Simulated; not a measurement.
# Mg2Au: which structure is lowest, part 3 of 4

Which of 2 starting structures gives the lowest energy for Mg2Au? Each is relaxed alike.

DFT PBE, scalar-relativistic, plane waves, PAW. Earlier steps stand in the parts before.

**4. Full relaxation (candidate A)**

File input.yaml:

```yaml
crystal:
  lattice:
    - [-2.6511070687, 2.6511070687, 5.0295272723]
    - [2.6511070687, -2.6511070687, 5.0295272723]
    - [2.6511070687, 2.6511070687, -5.0295272723]
  atoms:
    - { symbol: Mg, position: [0.271455145, 0.271455145, 0.0] }
    - { symbol: Mg, position: [0.021455145, 0.521455145, 0.5] }
    - { symbol: Mg, position: [0.478544855, 0.978544855, 0.5] }
    - { symbol: Mg, position: [0.728544855, 0.728544855, 0.0] }
    - { symbol: Au, position: [0.0, 0.0, 0.0] }
    - { symbol: Au, position: [0.75, 0.25, 0.5] }
basis:
  ecutwfc: 420
kpoints:
  mp_grid: { grid: [10, 10, 10] }
hamiltonian:
  xc: pbe
scf:
  occupations: { method: gaussian, width: 0.1 }
output:
  forces: true
  stress: true
  eigenvalues: true
  write_density: true
  write_potential: true
  elf: true
  volumetric_format: npy
relax:
  adjacent_minimum: "off"
  f_tol: 0.01
  max_steps: 80
  cell: { stress_tol: 0.05 }
```

Started as:

```console
$ dft run input.yaml --threads 1 --pin off --max-ram 2560MiB --backend cpu --events-out ev --progress --plain --runs-dir out
```

What it wrote:

```text
Warning: RAYON_NUM_THREADS=1 ignored (pool sized by the plan → 1); use --threads N
Engine: dft, x86_64-unknown-linux-gnu
Pseudopotentials: kind: paw
Pseudopotential: Mg, paw, valence charge 10, recommended cutoff 420 eV (normal), Mg.paw
Pseudopotential: Au, paw, valence charge 19, recommended cutoff 420 eV (normal), Au.paw
Functional definition: PBE
  parameter kappa = 0.804
  parameter beta = 0.06672455060314922
  exchange = pbe_x(kappa = kappa, mu = beta*pi^2/3)
  correlation = pbe_c(beta = beta)
Crystal: 6 atoms, lattice volume = 141.397 Å³
Basis set: ecut = 420 eV, 2753 PW (Γ), exchange–correlation on 90×90×90 points (8 copies of the dense FFT grid, shifted against one another)
Bands: 47, of which v1, the nominal top of the filled ones, is band 39 counted from 1 (38 counted from 0)
Symmetry: 16 space group operations
Space group: I41/amd (ITA 141), of the structure as read, at distance tolerance 5.2e-5 Å
k-points: 102 of 1000
Non-local potential: Mg, projectors of the file, l = 0: 3, l = 1: 2, l = 2: 1
Non-local potential: Au, projectors of the file, l = 0: 3, l = 1: 2, l = 2: 2, l = 3: 1
PAW form: soft (Blöchl's): semilocal exchange-correlation on the pseudo side does not see the compensation charge
PAW one-centre angular grid: Mg, 110 points (default); XC on 64 Gauss nodes
PAW one-centre angular grid: Au, 590 points (default); XC on 64 Gauss nodes
Initial density: superposition of atomic densities (neutral atoms: chi_scale 0, normalization atom), corrected by the library's trained network
Initial wavefunctions: pseudopotential atomic-orbital guess
Functional: x = pbe(κ = 0.804, μ = 0.2195149727645171), c = pbe(β = 0.06672455060314922)
SCF iter   1: F=—  HF=-33995.224571 eV  |F-HF|=—  |Δ(HF+E_count)|=         —  Δρ=1.22e-3  dr2=4.09e-3  ethr=1.77e-3  ⟨swp⟩=8.6  Hψ=18942  notcnv=0  defer=29
preconditioner: auto → Kerker (q_TF=auto, 2.471 Å⁻¹)  [metal: Δε(μ)=0.014 eV  Ē_g=7.160 eV  σ=0.100 eV  W_gap=0.08  n_scr=34 (ndim 8)  ℏωp=17.1 eV  f_vac=0.000  D(μ)=1.96/eV (n_scr^D=10)]
SCF iter   2: F=—  HF=-33995.226978 eV  |F-HF|=—  |Δ(HF+E_count)|=   2.41e-3  Δρ=7.43e-4  dr2=1.70e-3  ethr=5.24e-6  ⟨swp⟩=2.1  Hψ=6853  notcnv=0  defer=31
SCF iter   3: F=—  HF=-33995.226891 eV  |F-HF|=—  |Δ(HF+E_count)|=   8.74e-5  Δρ=3.30e-4  dr2=2.31e-4  ethr=2.18e-6  ⟨swp⟩=2.0  Hψ=6106  notcnv=0  defer=31
SCF iter   4: F=—  HF=-33995.226847 eV  |F-HF|=—  |Δ(HF+E_count)|=   4.40e-5  Δρ=1.31e-4  dr2=6.13e-5  ethr=2.97e-7  ⟨swp⟩=2.0  Hψ=5622  notcnv=0  defer=31
SCF iter   5: F=—  HF=-33995.226970 eV  |F-HF|=—  |Δ(HF+E_count)|=   1.23e-4  Δρ=7.05e-5  dr2=1.16e-5  ethr=7.86e-8  ⟨swp⟩=2.0  Hψ=4897  notcnv=0  defer=31
SCF iter   6: F=—  HF=-33995.226967 eV  |F-HF|=—  |Δ(HF+E_count)|=   2.84e-6  Δρ=1.17e-5  dr2=2.95e-7  ethr=1.49e-8  ⟨swp⟩=2.0  Hψ=6098  notcnv=0  defer=31
SCF iter   7: F=-33995.226967 eV  HF=-33995.226967 eV  |F-HF|=1.32e-9  |Δ(HF+E_count)|=   2.27e-8  Δρ=3.59e-6  dr2=1.59e-8  ethr=1.28e-10  ⟨swp⟩=13.0  Hψ=31589  notcnv=0
SCF 1 converged in 7 iterations: F = -33995.226967 eV  dr2 = 1.59e-8
relax step   1: F+E_penalty+E_count = -33995.22696737 eV  Δ(F+E_penalty+E_count) = +0.000e0 eV  max|allowed force component| = 4.389e-3 eV/Å  Δτ_max = 0.0000 Å  P = +0.202 GPa  Ω = 141.397 Å³  (7 SCF iters, dr2 threshold 1.00e-7 eV, accepted)
Crystal: 6 atoms, lattice volume = 142.508 Å³
Basis set: ecut = 420 eV, 2801 PW (Γ), exchange–correlation on 90×90×90 points (8 copies of the dense FFT grid, shifted against one another)
Initial density: handed on by an earlier stage of this run
Initial wavefunctions: those handed on with the density
iter 1 solved again at ethr=3.57e-6 eV; its pass at ethr=3.10e-3 eV (dr2=2.78e-3 eV) is discarded
SCF iter   1: F=—  HF=-33995.228325 eV  |F-HF|=—  |Δ(HF+E_count)|=         —  Δρ=1.22e-3  dr2=3.71e-3  ethr=3.57e-6  ⟨swp⟩=2.2  Hψ=20525  notcnv=0
preconditioner: auto → Kerker (q_TF=auto, 2.468 Å⁻¹)  [metal: Δε(μ)=0.003 eV  Ē_g=7.178 eV  σ=0.100 eV  W_gap=0.01  n_scr=34 (ndim 8)  ℏωp=17.0 eV  f_vac=0.000  D(μ)=1.91/eV (n_scr^D=10)]
SCF iter   2: F=—  HF=-33995.227586 eV  |F-HF|=—  |Δ(HF+E_count)|=   7.39e-4  Δρ=6.25e-4  dr2=9.71e-4  ethr=3.57e-6  ⟨swp⟩=2.0  Hψ=5753  notcnv=0
SCF iter   3: F=—  HF=-33995.227340 eV  |F-HF|=—  |Δ(HF+E_count)|=   2.46e-4  Δρ=1.61e-4  dr2=1.07e-4  ethr=1.25e-6  ⟨swp⟩=2.1  Hψ=5472  notcnv=0
SCF iter   4: F=—  HF=-33995.227448 eV  |F-HF|=—  |Δ(HF+E_count)|=   1.08e-4  Δρ=5.01e-5  dr2=5.11e-6  ethr=1.38e-7  ⟨swp⟩=2.0  Hψ=6257  notcnv=0
SCF iter   5: F=—  HF=-33995.227447 eV  |F-HF|=—  |Δ(HF+E_count)|=   1.11e-6  Δρ=1.75e-5  dr2=5.47e-7  ethr=6.55e-9  ⟨swp⟩=2.0  Hψ=6284  notcnv=0
SCF iter   6: F=-33995.227447 eV  HF=-33995.227447 eV  |F-HF|=1.00e-8  |Δ(HF+E_count)|=   7.31e-8  Δρ=3.86e-6  dr2=3.09e-8  ethr=2.26e-10  ⟨swp⟩=9.7  Hψ=31226  notcnv=0
SCF 2 converged in 6 iterations: F = -33995.227447 eV  dr2 = 3.09e-8
relax step   2: F+E_penalty+E_count = -33995.22744712 eV  Δ(F+E_penalty+E_count) = -4.797e-4 eV  max|allowed force component| = 4.372e-3 eV/Å  Δτ_max = 0.0087 Å  P = -0.065 GPa  Ω = 142.508 Å³  energy of the carried Pulay correction = -1.163e-4 eV  (6 SCF iters, dr2 threshold 1.76e-7 eV, accepted)
Crystal: 6 atoms, lattice volume = 142.369 Å³
iter 1 solved again at ethr=2.69e-8 eV; its pass at ethr=3.10e-3 eV (dr2=2.10e-5 eV) is discarded
SCF iter   1: F=—  HF=-33995.227384 eV  |F-HF|=—  |Δ(HF+E_count)|=         —  Δρ=1.41e-4  dr2=3.54e-5  ethr=2.69e-8  ⟨swp⟩=2.5  Hψ=19791  notcnv=0
preconditioner: auto → Kerker (q_TF=auto, 2.468 Å⁻¹)  [metal: Δε(μ)=0.004 eV  Ē_g=7.157 eV  σ=0.100 eV  W_gap=0.02  n_scr=34 (ndim 8)  ℏωp=17.0 eV  f_vac=0.000  D(μ)=1.92/eV (n_scr^D=10)]
SCF iter   2: F=—  HF=-33995.227389 eV  |F-HF|=—  |Δ(HF+E_count)|=   4.40e-6  Δρ=6.42e-5  dr2=5.29e-6  ethr=2.69e-8  ⟨swp⟩=2.0  Hψ=6274  notcnv=0
SCF iter   3: F=—  HF=-33995.227509 eV  |F-HF|=—  |Δ(HF+E_count)|=   1.20e-4  Δρ=2.24e-5  dr2=6.64e-7  ethr=6.78e-9  ⟨swp⟩=2.0  Hψ=6238  notcnv=0
SCF iter   4: F=—  HF=-33995.227509 eV  |F-HF|=—  |Δ(HF+E_count)|=   1.21e-7  Δρ=5.01e-6  dr2=5.44e-8  ethr=8.51e-10  ⟨swp⟩=2.0  Hψ=6465  notcnv=0
SCF iter   5: F=-33995.227509 eV  HF=-33995.227509 eV  |F-HF|=3.81e-9  |Δ(HF+E_count)|=   8.67e-9  Δρ=1.91e-6  dr2=7.54e-9  ethr=1.90e-11  ⟨swp⟩=7.2  Hψ=24377  notcnv=0
SCF 3 converged in 5 iterations: F = -33995.227509 eV  dr2 = 7.54e-9
relax step   3: F+E_penalty+E_count = -33995.22750880 eV  Δ(F+E_penalty+E_count) = -6.168e-5 eV  max|allowed force component| = 1.114e-3 eV/Å  Δτ_max = 0.0009 Å  P = -0.007 GPa  Ω = 142.369 Å³  energy of the carried Pulay correction = -1.019e-4 eV  (5 SCF iters, dr2 threshold 1.49e-8 eV, accepted)
Initial wavefunctions: pseudopotential atomic-orbital guess (no wavefunctions were taken with the density)
iter 1 solved again at ethr=1.75e-7 eV; its pass at ethr=3.10e-3 eV (dr2=1.37e-4 eV) is discarded
SCF iter   1: F=—  HF=-33995.227366 eV  |F-HF|=—  |Δ(HF+E_count)|=         —  Δρ=9.69e-5  dr2=3.15e-7  ethr=1.75e-7  ⟨swp⟩=3.0  Hψ=30128  notcnv=0
preconditioner: auto → Kerker (q_TF=auto, 2.468 Å⁻¹)  [metal: Δε(μ)=0.004 eV  Ē_g=7.160 eV  σ=0.100 eV  W_gap=0.02  n_scr=34 (ndim 8)  ℏωp=17.0 eV  f_vac=0.000  D(μ)=1.92/eV (n_scr^D=10)]
SCF iter   2: F=—  HF=-33995.227582 eV  |F-HF|=—  |Δ(HF+E_count)|=   2.15e-4  Δρ=4.91e-5  dr2=8.05e-8  ethr=4.03e-10  ⟨swp⟩=2.0  Hψ=6339  notcnv=0
SCF iter   3: F=—  HF=-33995.227610 eV  |F-HF|=—  |Δ(HF+E_count)|=   2.77e-5  Δρ=2.58e-6  dr2=2.46e-9  ethr=1.03e-10  ⟨swp⟩=2.0  Hψ=5203  notcnv=0
SCF iter   4: F=—  HF=-33995.227610 eV  |F-HF|=—  |Δ(HF+E_count)|=   5.81e-8  Δρ=3.91e-7  dr2=3.45e-10  ethr=3.16e-12  ⟨swp⟩=2.0  Hψ=8532  notcnv=0
SCF iter   5: F=—  HF=-33995.227610 eV  |F-HF|=—  |Δ(HF+E_count)|=  4.22e-10  Δρ=2.34e-7  dr2=8.55e-11  ethr=1.00e-12  ⟨swp⟩=7.8  Hψ=22872  notcnv=0
SCF iter   6: F=-33995.227610 eV  HF=-33995.227610 eV  |F-HF|=7.28e-12  |Δ(HF+E_count)|=  3.64e-11  Δρ=4.78e-8  dr2=3.41e-12  ethr=1.00e-12  ⟨swp⟩=5.1  Hψ=18727  notcnv=0
SCF 4 converged in 6 iterations: F = -33995.227610 eV  dr2 = 3.41e-12
relax step   4: F+E_penalty+E_count = -33995.22760960 eV  Δ(F+E_penalty+E_count) = -1.008e-4 eV  max|allowed force component| = 1.100e-3 eV/Å  Δτ_max = 0.0000 Å  P = -0.007 GPa  Ω = 142.369 Å³  stress off target by 1.16e-2 GPa  SCF on the basis re-selected at this cell (its energy is not comparable with the rows above)  (6 SCF iters)
basis re-selected at this cell: Δ(F+E_penalty+E_count) = -1.008e-4 eV, ΔP = -0.000 GPa vs the last step (what re-selecting the basis moved, of the pressure what is left beyond the Pulay correction that the steps carried, after the strain that the cell walked since its last selection, with what the two solves' SCF thresholds leave and, on support functions, any second-order correction that the steps lacked; it is no measure of the basis error at this ecutwfc). This SCF's stress stands 1.16e-2 GPa from its target on what of the cell is left free (relax.cell.stress_tol is 5.00e-2 GPa) and its largest allowed force component is 1.10e-3 eV/Å (relax.f_tol is 1.00e-2 eV/Å): within both
SCF converged after 6 iterations
Free energy (F): -33995.227610 eV
Harris-Foulkes:  -33995.227610 eV  (|F-HF|=7.28e-12)
Internal energy: -33995.218003 eV  (E = F + TS)
E sigma→0 (E₀):  -33995.222806 eV
Entropy (-TS):   -0.009607 eV (-1.601 meV/atom)
Fermi energy:    8.185938 eV
--- Per-component energies (eV) ---
  E_band       = -2236.209541
  E_kinetic    = 1511.086921
  E_local      = -12470.054380  (includes V_loc(G=0)·N_el)
  E_nonlocal   = 525.192347
  E_hartree    = 4866.794706
  E_xc         = -571.377790
  E_vxc        = -699.178696  (∫ρ·V_xc dr)
  E_paw        = -20582.492469  (= ΣΔE_a)
  E_vpaw       = -836.847777  (= ΣTr[D̂ρ^β])
  E_aug_tail   = 0.002813  (compensation charges beyond the density's cutoff)
  E_ewald      = -7274.370151
  E_smearing   = -0.009607  (= −TS)
  E_closure    = -0.000000  (closes the sum)
  Σ components = -33995.227610   (vs F -33995.227610, Δ=0.00e0)
--- Forces (eV/Å), atoms counted from 1 ---
  atom   1  Mg     0.00000000     0.00000000    -0.00109979
  atom   2  Mg     0.00000000    -0.00000000    -0.00109979
  atom   3  Mg     0.00000000     0.00000000     0.00109979
  atom   4  Mg    -0.00000000     0.00000000     0.00109979
  atom   5  Au    -0.00000000     0.00000000     0.00000000
  atom   6  Au     0.00000000     0.00000000     0.00000000
  max |Σ_I F_I| component: 3.90e-18 eV/Å
--- Stress (GPa, compression-positive) ---
       -0.011617      -0.000000       0.000000
       -0.000000      -0.011617      -0.000000
        0.000000       0.000000       0.001836
  P = ⅓ Tr σ = -0.0071 GPa (-0.071 kbar)
--- Band table (eV; the first three rows and the last of 102) ---
  k-point 0: bands = ["-97.8047", "-97.8045", "-67.9190", "-67.9186", "-67.9185", "-67.9184", "-49.2400", "-49.2400", "-49.2378", "-49.2378", "-49.2079", "-49.2035", "-34.7013", "-34.7013", "-34.6969", "-34.6969", "-34.6802", "-34.6778", "-34.6773", "-34.6745", "-34.6469", "-34.6469", "-34.6466", "-34.6466", "0.8079", "2.8244", "2.9782", "3.1323", "3.3769", "3.3769", "3.4169", "3.6427", "3.7902", "3.7902", "3.8620", "6.0917", "7.2910", "8.1561", "8.6978", "8.6978", "8.9381", "8.9381", "9.8110", "9.8738", "9.9052", "11.7492", "11.7492"]
  k-point 1: bands = ["-97.8047", "-97.8045", "-67.9189", "-67.9186", "-67.9185", "-67.9184", "-49.2399", "-49.2399", "-49.2379", "-49.2379", "-49.2078", "-49.2036", "-34.7014", "-34.7011", "-34.6972", "-34.6969", "-34.6800", "-34.6778", "-34.6773", "-34.6746", "-34.6471", "-34.6469", "-34.6469", "-34.6466", "0.9121", "2.8535", "3.0002", "3.1439", "3.3113", "3.3935", "3.4599", "3.6233", "3.7116", "3.7728", "3.9032", "5.9480", "7.3139", "7.6079", "8.0740", "8.4236", "8.6924", "9.7523", "10.0751", "10.6141", "10.6799", "10.9868", "11.8770"]
  k-point 2: bands = ["-97.8046", "-97.8045", "-67.9189", "-67.9186", "-67.9185", "-67.9184", "-49.2397", "-49.2397", "-49.2380", "-49.2379", "-49.2075", "-49.2039", "-34.7014", "-34.7006", "-34.6978", "-34.6970", "-34.6796", "-34.6777", "-34.6773", "-34.6750", "-34.6477", "-34.6475", "-34.6469", "-34.6467", "1.2186", "2.9337", "3.0603", "3.1715", "3.2087", "3.4481", "3.4985", "3.5221", "3.6205", "3.7375", "3.9391", "5.6034", "7.0118", "7.0542", "7.2218", "8.3098", "8.8427", "9.1636", "11.0763", "11.5162", "11.7684", "11.9260", "12.2586"]
  k-point 101: bands = ["-97.8046", "-97.8046", "-67.9188", "-67.9188", "-67.9184", "-67.9184", "-49.2403", "-49.2403", "-49.2375", "-49.2375", "-49.2057", "-49.2057", "-34.7015", "-34.7015", "-34.6968", "-34.6968", "-34.6786", "-34.6786", "-34.6763", "-34.6763", "-34.6472", "-34.6472", "-34.6463", "-34.6463", "2.2180", "2.2180", "2.7309", "2.7309", "3.2664", "3.2664", "3.6381", "3.6381", "3.7386", "3.7386", "4.1019", "4.1019", "6.8870", "6.8870", "7.7235", "7.7235", "11.9712", "11.9712", "11.9820", "11.9820", "12.9901", "12.9901", "13.8729"]
--- Relaxed structure (3 steps of the walk, 3 accepted, 1 SCFs on fresh bases) ---
  F+E_penalty+E_count = -33995.22760960 eV   max|allowed force component| = 1.100e-3 eV/Å   (the final SCF, on the basis selected at the relaxed cell)
  cell:  # Å, volume = 142.3691 Å³
    - [-2.6563136295949645, 2.6563136295949645, 5.044255519707914]
    - [2.6563136295949645, -2.6563136295949645, 5.044255519707914]
    - [2.6563136295949645, 2.6563136295949645, -5.044255519707914]
  atoms:
    - { symbol: Mg, position: [0.2705015330857144, 0.2705015330857144, 7.324931080352144e-35] }
    - { symbol: Mg, position: [0.02050153308571447, 0.5205015330857145, 0.49999999999999994] }
    - { symbol: Mg, position: [0.47949846691428527, 0.9794984669142852, 0.49999999999999994] }
    - { symbol: Mg, position: [0.7294984669142853, 0.7294984669142853, 1.3872680742955551e-34] }
    - { symbol: Au, position: [-5.3891852742141506e-20, -5.3891852742141506e-20, -5.788998273789629e-35] }
    - { symbol: Au, position: [0.7499999999999999, 0.24999999999999994, 0.49999999999999994] }
```

Wall time 2.2 min (1 thread of Intel Xeon at 2.70GHz, shared host); peak memory 0.76 GiB.

Step by step:

```csv
step,E - E(step 1) (eV/cell),largest force component (eV/Å),pressure (GPa),volume (Å³)
1,0.0000,0.0044,0.20,141.40
2,-0.0005,0.0044,-0.07,142.51
3,-0.0005,0.0011,-0.01,142.37
4,-0.0006,0.0011,-0.01,142.37
```

Step 1 is the start. Step 4 repeats the geometry before it on a plane-wave basis chosen anew for that cell, so its energy need not be comparable with the rows above.

Lengths and angles in the start's conventional setting:

|  | before | after | change |
| --- | --- | --- | --- |
| a (Å) | 5.302 | 5.313 | +0.2 % |
| b (Å) | 5.302 | 5.313 | +0.2 % |
| c (Å) | 10.059 | 10.089 | +0.3 % |
| volume (Å³/atom) | 23.57 | 23.73 | +0.7 % |
| shortest distance (Å) | 2.660 | 2.664 | +0.2 % |
| space group (0.01 Å) | I4_1/amd | I4_1/amd | same |

The run keeps the 16 symmetry operations of the start, so it could not have lowered the symmetry.

Axes a, b and c in the maps are those of this run's conventional cell (a, b, c = 5.313, 5.313, 10.089 Å).

Density in a lattice plane of the grid's cell (edges 5.31 and 10.09 Å, at 0.000 of the third edge), which holds Mg and Au.

Ten even steps from ' ' (0.04 e/Å³) to '@' (23.03 e/Å³):
```
--..                  ..
                        
                        
          ..--..        
@@::      --**--      ::
##..      ..--..      ..
                        
                        
                        
          ::@@::        
          ..##..        
                        
                        
##..                  ..
@@::                  ::
                        
                        
                        
--..      ..##..      ..
**--      ::@@::      --
```
Columns run along the first of these edges and rows up along the second, over one cell in 12 and 20 even steps from the bottom left corner. Atoms in the plane (fractional): Mg at (0.00, 0.27), Mg at (0.50, 0.02), Mg at (0.50, 0.48), Mg at (0.00, 0.73), Au at (0.00, 0.00), Au at (0.50, 0.75).

ELF in the same plane.

Ten even steps from ' ' (0.06) to '@' (0.80):
```
****==--..  ..  ..--==**
==----::::------::::----
----::::----==----::::--
..  ..--==******==--..  
::==  ====##@@##====  ==
--==  ++==******==++  ==
..  ::==============::  
::--==--==----------==--
------::    ..    ::----
::::--::  ==::==  ::--::
----==--  ==--==  --==--
::--++++..  ..  ..++++--
..  ..++++--::--++++..  
--==  --==------==--  ==
::==  ::--::::::--::  ==
..    ::----------::    
----==--==--::--==------
========::  ..  ::======
****==++  ==--==  ++==**
@@##====  ==::==  ====##
```
Columns run along the first of these edges and rows up along the second, over one cell in 12 and 20 even steps from the bottom left corner. Atoms in the plane (fractional): Mg at (0.00, 0.27), Mg at (0.50, 0.02), Mg at (0.50, 0.48), Mg at (0.00, 0.73), Au at (0.00, 0.00), Au at (0.50, 0.75).

Both are smooth fields of the valence electrons: close to the nuclei they are not physical.

The highest ELF values outside the cores: 0.51 between the atoms, 1.6 Å from Mg.

**5. Candidate B: cubic Laves (C15) type (Fd-3m, No. 227)**

Symmetry: Fd-3m, No. 227, cubic system. The conventional cell has a = 7.713 Å, b = 7.713 Å, c = 7.713 Å, α = 90.00°, β = 90.00°, γ = 90.00°. Mg (site symmetry -3m) is surrounded by 6 Mg at 2.73 Å. Au (site symmetry -43m) has 12 Mg at 3.20 Å and 4 Au at 3.34 Å as nearest neighbours.

```
CELL_PARAMETERS angstrom
0.00000 3.85626 3.85626
3.85626 0.00000 3.85626
3.85626 3.85626 0.00000
ATOMIC_POSITIONS crystal
Mg 0.62500 0.62500 0.62500
Mg 0.12500 0.62500 0.62500
Mg 0.62500 0.62500 0.12500
Mg 0.62500 0.12500 0.62500
Au 0.00000 0.00000 0.00000
Au 0.25000 0.25000 0.25000
```

**6. Quick check of gap, pressure and forces (candidate B)**

File input.yaml:

```yaml
crystal:
  lattice:
    - [0.0, 3.8562582352, 3.8562582352]
    - [3.8562582352, 0.0, 3.8562582352]
    - [3.8562582352, 3.8562582352, 0.0]
  atoms:
    - { symbol: Mg, position: [0.625, 0.625, 0.625] }
    - { symbol: Mg, position: [0.125, 0.625, 0.625] }
    - { symbol: Mg, position: [0.625, 0.625, 0.125] }
    - { symbol: Mg, position: [0.625, 0.125, 0.625] }
    - { symbol: Au, position: [0.0, 0.0, 0.0] }
    - { symbol: Au, position: [0.25, 0.25, 0.25] }
basis:
  ecutwfc: 420
kpoints:
  mp_grid: { grid: [4, 4, 4] }
hamiltonian:
  xc: pbe
scf:
  occupations: { method: gaussian, width: 0.1 }
  lower_state_search: "off"
output:
  forces: true
  stress: true
  eigenvalues: true
```

Started as:

```console
$ dft run input.yaml --threads 1 --pin off --max-ram 2560MiB --backend cpu --events-out ev --progress --plain --runs-dir out
```

What it wrote, shortened:

```text
Warning: RAYON_NUM_THREADS=1 ignored (pool sized by the plan → 1); use --threads N
[...]
Pseudopotentials: kind: paw
Pseudopotential: Mg, paw, valence charge 10, recommended cutoff 420 eV (normal), Mg.paw
Pseudopotential: Au, paw, valence charge 19, recommended cutoff 420 eV (normal), Au.paw
Functional definition: PBE
[...]
Crystal: 6 atoms, lattice volume = 114.691 Å³
[...]
  atom   3  Mg     0.00000000    -0.00000000     0.00000000
  atom   4  Mg     0.00000000    -0.00000000    -0.00000000
  atom   5  Au     0.00000000     0.00000000    -0.00000000
  atom   6  Au     0.00000000     0.00000000    -0.00000000
[...]
--- Stress (GPa, compression-positive) ---
        2.088806      -0.000000      -0.000000
       -0.000000       2.088806      -0.000000
       -0.000000      -0.000000       2.088806
  P = ⅓ Tr σ = 2.0888 GPa (20.888 kbar)
--- Band table (eV; the first three rows and the last of 8) ---
[...]
```

Run time: 2.9 s. Hardware: 1 thread of Intel Xeon at 2.70GHz, shared host; peak memory 0.38 GiB.

The probe gives pressure 2.1 GPa, largest force 0.00 eV/Å, gap on this mesh none (metal). The gap decides the next run's mesh: 8×8×8 points.

(Part 3 of 4 ends here.)
